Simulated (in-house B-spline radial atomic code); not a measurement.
# Ac²⁺: a test of the first knot

How far can the first knot be changed before the Ac²⁺ run goes wrong?

Method: non-relativistic B3LYP, spin-polarised, spherical fractional occupations, point nucleus, basis-set limit. Code: in-house B-spline radial atomic code version 1.

### 1 What is computed

```
element       : actinium (Z = 89)
charge        : +2
electrons     : 87
configuration : [Rn] 7s1
Hamiltonian   : non-relativistic
nucleus       : point
```

The outer shells:

[Rn] 7s1
```
[Rn] core
7s [↑ ]
```

Where spins are not typed, each open shell is filled with up spins first.

A run counts as converged when the orbital gradient is under the tolerance times 89 hartree (or under the basis's noise floor) and the energy moved by less than 1e-8 hartree times the root of its size. Energy differences under 7e-05 hartree are noise.

### 2 Reference run with standard settings

The run's settings:

```ini
Z = 89
electrons = 87.0
configuration = [Rn] 7s1
hamiltonian = nr
method = b3lyp
spin_polarised = True
knot_spacing = 0.22
spline_order = 8
gauss_points = 12
box_radius = 22.22
max_iterations = 70
damping = 0.5
damped_steps = 3
diis_vectors = 10
tolerance = 1e-08
start = Thomas-Fermi
```

The run is started by

```console
$ python run_scf.py task.json out
```

The settings of every run stand in task.json; they run in order.

From the run's result record (rounded, not every field):

```text
{
  "status": "converged",
  "scf [iteration, energy, orbital gradient]": [
    [1, -23720.2660281, 1.16],
    [2, -23723.4530443, 0.364],
    [3, -23726.3427635, 0.0456],
    [4, -23726.3991322, 0.0137],
    [5, -23726.4035814, 0.0039],
    [6, -23726.4040597, 0.00133],
    [7, -23726.4041109, 0.000319],
    [8, -23726.4041119, 4.53e-05],
    [9, -23726.4041119, 2.29e-06],
    [10, -23726.4041119, 1.04e-07]
  ],
  "energy [hartree]": {"total": -23726.4041119, "kinetic": 23721.3986906, "nuclear": -56252.311703, "coulomb": 9217.41947439, "exact_exchange": -81.6180983705, "xc": -331.292475488},
  "orbitals [hartree, bohr; first row names the columns]": [
    ["name", "occ", "eps", "<r>"],
    ["1s up", 1.0, -3450.6749, 0.016995],
    ["1s down", 1.0, -3450.6746, 0.016995],
    ["2s up", 1.0, -595.54833, 0.071221],
    ["2s down", 1.0, -595.54802, 0.071221],
    ["2p up", 3.0, -575.34754, 0.060092],
    ["2p down", 3.0, -575.34733, 0.060092],
    ["3s up", 1.0, -148.96168, 0.17781],
    ["3s down", 1.0, -148.96128, 0.17781],
    ["3p up", 3.0, -139.1556, 0.16881],
    ["3p down", 3.0, -139.15534, 0.16881],
    ["3d up", 5.0, -120.87807, 0.14653],
    ["3d down", 5.0, -120.87787, 0.14653],
    ["4s up", 1.0, -37.284802, 0.38191],
    ["4s down", 1.0, -37.284106, 0.38191],
    ["4p up", 3.0, -32.812334, 0.38218],
    ["4p down", 3.0, -32.811878, 0.38217],
    ["4d up", 5.0, -24.504835, 0.38031],
    ["4d down", 5.0, -24.504449, 0.3803],
    ["5s up", 1.0, -8.4694487, 0.80226],
    ["5s down", 1.0, -8.4679482, 0.80229],
    ["5p up", 3.0, -6.7747198, 0.84118],
    ["5p down", 3.0, -6.7736659, 0.84112],
    ["4f up", 7.0, -13.050983, 0.37181],
    ["4f down", 7.0, -13.050634, 0.3718],
    ["5d up", 5.0, -3.8410583, 0.95119],
    ["5d down", 5.0, -3.8398319, 0.95105],
    ["6s up", 1.0, -1.7708391, 1.7848],
    ["6s down", 1.0, -1.7663502, 1.786],
    ["6p up", 3.0, -1.2816943, 1.9993],
    ["6p down", 3.0, -1.2780807, 1.9942],
    ["7s up", 1.0, -0.51937753, 4.0485]
  ],
  "sum_r [bohr^k]": {"-1": 632.0484, "1": 51.19834, "2": 74.25902},
  "density_at_nucleus [bohr^-3]": 508220.5,
  "spin_density_at_nucleus [bohr^-3]": 12.90161,
  "mass_velocity [hartree]": -5384.842,
  "darwin [hartree]": 3783.491
}
```

Run time: 0.55 s. Hardware: 1 thread, shared host.

### 3 First knot 1.12e-06

The settings differ from step 2 so:

```diff
@@ -10,2 +10,3 @@
 box_radius = 22.22
+first_knot = 1.12e-06
 max_iterations = 70
```

From the record:

```text
{
  "status": "converged",
  "scf [iteration, energy, orbital gradient]": [
    [1, -23720.2659551, 1.15],
    [2, -23723.4530408, 0.363],
    [3, -23726.3427577, 0.0432],
    [4, -23726.3991282, 0.0126],
    [5, -23726.4035775, 0.00382],
    [6, -23726.4040558, 0.00131],
    [7, -23726.4041069, 0.000314],
    [8, -23726.404108, 3.97e-05]
  ],
  "energy [hartree]": {"total": -23726.404108, "kinetic": 23721.40527, "nuclear": -56252.3260607, "coulomb": 9217.42743152, "exact_exchange": -81.6181320607, "xc": -331.292616792},
  "orbitals [hartree, bohr; first row names the columns]": [
    ["name", "occ", "eps", "<r>"],
    ["1s up", 1.0, -3450.6748, 0.016995],
    ["1s down", 1.0, -3450.6744, 0.016995],
    ["2s up", 1.0, -595.54818, 0.071221],
    ["2s down", 1.0, -595.54787, 0.071221],
    ["2p up", 3.0, -575.34739, 0.060092],
    ["2p down", 3.0, -575.34718, 0.060092],
    ["3s up", 1.0, -148.96156, 0.17781],
    ["3s down", 1.0, -148.96115, 0.17781],
    ["3p up", 3.0, -139.15548, 0.16881],
    ["3p down", 3.0, -139.15522, 0.16881],
    ["3d up", 5.0, -120.87794, 0.14653],
    ["3d down", 5.0, -120.87774, 0.14653],
    ["4s up", 1.0, -37.284714, 0.38191],
    ["4s down", 1.0, -37.284017, 0.38191],
    ["4p up", 3.0, -32.812246, 0.38218],
    ["4p down", 3.0, -32.81179, 0.38217],
    ["4d up", 5.0, -24.504746, 0.38031],
    ["4d down", 5.0, -24.50436, 0.3803],
    ["5s up", 1.0, -8.4693907, 0.80226],
    ["5s down", 1.0, -8.4678902, 0.80229],
    ["5p up", 3.0, -6.7746632, 0.84118],
    ["5p down", 3.0, -6.7736095, 0.84112],
    ["4f up", 7.0, -13.050892, 0.37181],
    ["4f down", 7.0, -13.050543, 0.3718],
    ["5d up", 5.0, -3.841006, 0.95119],
    ["5d down", 5.0, -3.8397796, 0.95105],
    ["6s up", 1.0, -1.7708076, 1.7848],
    ["6s down", 1.0, -1.7663191, 1.7859],
    ["6p up", 3.0, -1.2816651, 1.9993],
    ["6p down", 3.0, -1.2780516, 1.9942],
    ["7s up", 1.0, -0.51936724, 4.048]
  ],
  "sum_r [bohr^k]": {"-1": 632.0486, "1": 51.19784, "2": 74.25478},
  "energy_minus_base [hartree]": 3.9512197e-06
}
```

Run time: 0.47 s. Hardware: 1 thread, shared host.

energy_minus_base is the energy less that of the reference run.

### 4 First knot 1.12e-05

The settings differ from step 3 so:

```diff
@@ -10,3 +10,3 @@
 box_radius = 22.22
-first_knot = 1.12e-06
+first_knot = 1.12e-05
 max_iterations = 70
```

From the record:

```text
{
  "status": "converged",
  "scf [iteration, energy, orbital gradient]": [
    [1, -23720.266343, 1.15],
    [2, -23723.4530295, 0.365],
    [3, -23726.3427653, 0.0451],
    [4, -23726.3991307, 0.0142],
    [5, -23726.4035795, 0.00385],
    [6, -23726.4040577, 0.0013],
    [7, -23726.4041089, 0.000319],
    [8, -23726.4041099, 4.54e-05]
  ],
  "energy [hartree]": {"total": -23726.4041099, "kinetic": 23721.405066, "nuclear": -56252.3256447, "coulomb": 9217.42721823, "exact_exchange": -81.6181313728, "xc": -331.29261806},
  "orbitals [hartree, bohr; first row names the columns]": [
    ["name", "occ", "eps", "<r>"],
    ["1s up", 1.0, -3450.6748, 0.016995],
    ["1s down", 1.0, -3450.6744, 0.016995],
    ["2s up", 1.0, -595.54818, 0.071221],
    ["2s down", 1.0, -595.54787, 0.071221],
    ["2p up", 3.0, -575.34739, 0.060092],
    ["2p down", 3.0, -575.34718, 0.060092],
    ["3s up", 1.0, -148.96156, 0.17781],
    ["3s down", 1.0, -148.96116, 0.17781],
    ["3p up", 3.0, -139.15548, 0.16881],
    ["3p down", 3.0, -139.15522, 0.16881],
    ["3d up", 5.0, -120.87794, 0.14653],
    ["3d down", 5.0, -120.87774, 0.14653],
    ["4s up", 1.0, -37.284716, 0.38191],
    ["4s down", 1.0, -37.28402, 0.38191],
    ["4p up", 3.0, -32.812248, 0.38218],
    ["4p down", 3.0, -32.811792, 0.38217],
    ["4d up", 5.0, -24.504749, 0.38031],
    ["4d down", 5.0, -24.504362, 0.3803],
    ["5s up", 1.0, -8.469392, 0.80226],
    ["5s down", 1.0, -8.4678916, 0.80229],
    ["5p up", 3.0, -6.7746646, 0.84118],
    ["5p down", 3.0, -6.773611, 0.84112],
    ["4f up", 7.0, -13.050895, 0.37181],
    ["4f down", 7.0, -13.050546, 0.3718],
    ["5d up", 5.0, -3.8410075, 0.95119],
    ["5d down", 5.0, -3.8397812, 0.95105],
    ["6s up", 1.0, -1.7708079, 1.7848],
    ["6s down", 1.0, -1.7663195, 1.7859],
    ["6p up", 3.0, -1.2816656, 1.9993],
    ["6p down", 3.0, -1.2780521, 1.9942],
    ["7s up", 1.0, -0.519367, 4.048]
  ],
  "sum_r [bohr^k]": {"-1": 632.0486, "1": 51.19785, "2": 74.25483},
  "energy_minus_base [hartree]": 2.02813681e-06
}
```

It took 0.41 s on 1 thread, shared host.

### 5 First knot 0.000112

The settings differ from step 4 so:

```diff
@@ -10,3 +10,3 @@
 box_radius = 22.22
-first_knot = 1.12e-05
+first_knot = 0.000112
 max_iterations = 70
```

From the record:

```text
{
  "status": "converged",
  "scf [iteration, energy, orbital gradient]": [
    [1, -23720.2674606, 1.15],
    [2, -23723.4531349, 0.365],
    [3, -23726.3427826, 0.0426],
    [4, -23726.3991309, 0.0129],
    [5, -23726.4035764, 0.00376],
    [6, -23726.4040545, 0.0013],
    [7, -23726.4041056, 0.000315],
    [8, -23726.4041067, 3.74e-05],
    [9, -23726.4041067, 2.29e-06]
  ],
  "energy [hartree]": {"total": -23726.4041067, "kinetic": 23721.3986326, "nuclear": -56252.3114276, "coulomb": 9217.4192488, "exact_exchange": -81.6180973302, "xc": -331.292463241},
  "orbitals [hartree, bohr; first row names the columns]": [
    ["name", "occ", "eps", "<r>"],
    ["1s up", 1.0, -3450.675, 0.016995],
    ["1s down", 1.0, -3450.6746, 0.016995],
    ["2s up", 1.0, -595.54833, 0.071221],
    ["2s down", 1.0, -595.54802, 0.071221],
    ["2p up", 3.0, -575.34754, 0.060092],
    ["2p down", 3.0, -575.34733, 0.060092],
    ["3s up", 1.0, -148.96168, 0.17781],
    ["3s down", 1.0, -148.96128, 0.17781],
    ["3p up", 3.0, -139.1556, 0.16881],
    ["3p down", 3.0, -139.15534, 0.16881],
    ["3d up", 5.0, -120.87807, 0.14653],
    ["3d down", 5.0, -120.87787, 0.14653],
    ["4s up", 1.0, -37.284805, 0.38191],
    ["4s down", 1.0, -37.284109, 0.38191],
    ["4p up", 3.0, -32.812337, 0.38218],
    ["4p down", 3.0, -32.811881, 0.38217],
    ["4d up", 5.0, -24.504839, 0.38031],
    ["4d down", 5.0, -24.504452, 0.3803],
    ["5s up", 1.0, -8.4694502, 0.80226],
    ["5s down", 1.0, -8.4679498, 0.80229],
    ["5p up", 3.0, -6.7747213, 0.84118],
    ["5p down", 3.0, -6.7736675, 0.84112],
    ["4f up", 7.0, -13.050986, 0.37181],
    ["4f down", 7.0, -13.050637, 0.3718],
    ["5d up", 5.0, -3.8410598, 0.95119],
    ["5d down", 5.0, -3.8398334, 0.95105],
    ["6s up", 1.0, -1.7708393, 1.7848],
    ["6s down", 1.0, -1.7663506, 1.786],
    ["6p up", 3.0, -1.2816942, 1.9993],
    ["6p down", 3.0, -1.2780808, 1.9942],
    ["7s up", 1.0, -0.51937736, 4.0485]
  ],
  "sum_r [bohr^k]": {"-1": 632.0484, "1": 51.19833, "2": 74.25885},
  "energy_minus_base [hartree]": 5.23849667e-06
}
```

Run time: 0.39 s. Hardware: 1 thread, shared host.

[end of part 1 of 2]
